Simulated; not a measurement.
# MoBrF3: from a guess to a relaxed structure

The task: take a trial cell of MoBrF3 to zero force and stress.

Computed with an electronic-structure code (DFT PBE, scalar-relativistic, plane waves, PAW, unless a step's input says otherwise).

## (1) The starting structure

It takes space group Pm-3m (No. 221, cubic). Conventional cell: a = 4.314 Å, b = 4.314 Å, c = 4.314 Å, α = 90.00°, β = 90.00°, γ = 90.00°. Around Mo (site symmetry m-3m) lie 6 F at 2.16 Å. Around Br (site symmetry m-3m) lie 12 F at 3.05 Å. Around F (site symmetry 4/mmm) lie 2 Mo at 2.16 Å.

Coordinates:

```
CELL_PARAMETERS angstrom
4.31419 0.00000 0.00000
0.00000 4.31419 0.00000
0.00000 0.00000 4.31419
ATOMIC_POSITIONS crystal
Mo 0.00000 0.00000 0.00000
Br 0.50000 0.50000 0.50000
F 0.50000 0.00000 0.00000
F 0.00000 0.50000 0.00000
F 0.00000 0.00000 0.50000
```

Recipe of the guess: species swapped into a database cell of CsPbF3 (Pm-3m, No. 221), with Br on the Cs sites and Mo on the Pb sites. Its size is a rough estimate.

## (2) The guess as it stands, on a coarse mesh

input.yaml

```yaml
crystal:
  lattice:
    - [4.31418701, 0.0, 0.0]
    - [0.0, 4.31418701, 0.0]
    - [0.0, 0.0, 4.31418701]
  atoms:
    - { symbol: Mo, position: [0.0, 0.0, 0.0], spin: 1.0 }
    - { symbol: Br, position: [0.5, 0.5, 0.5] }
    - { symbol: F, position: [0.5, 0.0, 0.0] }
    - { symbol: F, position: [0.0, 0.5, 0.0] }
    - { symbol: F, position: [0.0, 0.0, 0.5] }
basis:
  ecutwfc: 420
kpoints:
  mp_grid: { grid: [4, 4, 4] }
hamiltonian:
  xc: pbe
scf:
  occupations: { method: gaussian, width: 0.1 }
  lower_state_search: "off"
output:
  forces: true
  stress: true
  eigenvalues: true
  populations: true
magnetization:
  spin_polarized: true
```

Started as:

```sh
dft run input.yaml --threads 1 --pin off --max-ram 2560MiB --backend cpu --events-out ev --progress --plain --runs-dir out
```

Output, shortened:

```text
Warning: RAYON_NUM_THREADS=1 ignored (pool sized by the plan → 1); use --threads N
[...]
Pseudopotentials: kind: paw
Pseudopotential: Mo, paw, valence charge 14, recommended cutoff 420 eV (normal), Mo.paw
Pseudopotential: Br, paw, valence charge 7, recommended cutoff 420 eV (normal), Br.paw
Pseudopotential: F, paw, valence charge 7, recommended cutoff 420 eV (normal), F.paw
Functional definition: PBE
[...]
Crystal: 5 atoms, lattice volume = 80.297 Å³
Basis set: ecut = 420 eV, 1551 PW (Γ), exchange–correlation on 60×60×60 points (8 copies of the dense FFT grid, shifted against one another)
Bands: 27, of which v1, the nominal top of the filled ones, is band 21 counted from 1 (20 counted from 0)
Symmetry: 48 space group operations
[...]
  atom   2  Br     0.00000000    -0.00000000     0.00000000
  atom   3  F      0.00000000    -0.00000000    -0.00000000
  atom   4  F      0.00000000     0.00000000     0.00000000
  atom   5  F      0.00000000    -0.00000000     0.00000000
[...]
--- Stress (GPa, compression-positive) ---
       -6.372159       0.000000       0.000000
        0.000000      -6.372159       0.000000
        0.000000      -0.000000      -6.372159
  P = ⅓ Tr σ = -6.3722 GPa (-63.722 kbar)
--- Band table (eV; the first three rows and the last of 20) ---
[... band rows left out ...]
[...]
--- Löwdin populations: 5 sites ---
  site symbol       q [e]    m [muB]
     0     Mo     12.3681     2.5115
     1     Br      7.1471    -0.6583
     2      F      7.4441     0.0293
     3      F      7.4441     0.0293
     4      F      7.4441     0.0293
  spilling = 0.003629 (of n_electrons = 42.000000)
```

Wall time 2.1 s (1 thread of Intel Xeon 6975P-C (Granite Rapids), shared host); peak memory 0.39 GiB.

Per atom:

```
atom  moment in the atom's sphere (μB)  Löwdin electrons
 Mo1                              1.72             12.37
 Br2                             -0.56              7.15
  F3                              0.02              7.44
  F4                              0.02              7.44
  F5                              0.02              7.44
```

The Löwdin counts miss 0.15 of the 42 electrons, which the atomic orbitals do not span, so they are no charges.

Read-out: pressure -6.4 GPa, largest force 0.00 eV/Å, gap on this mesh none (metal). A cheap, loose relaxation comes first.

(Continued in part 2 of 4.)
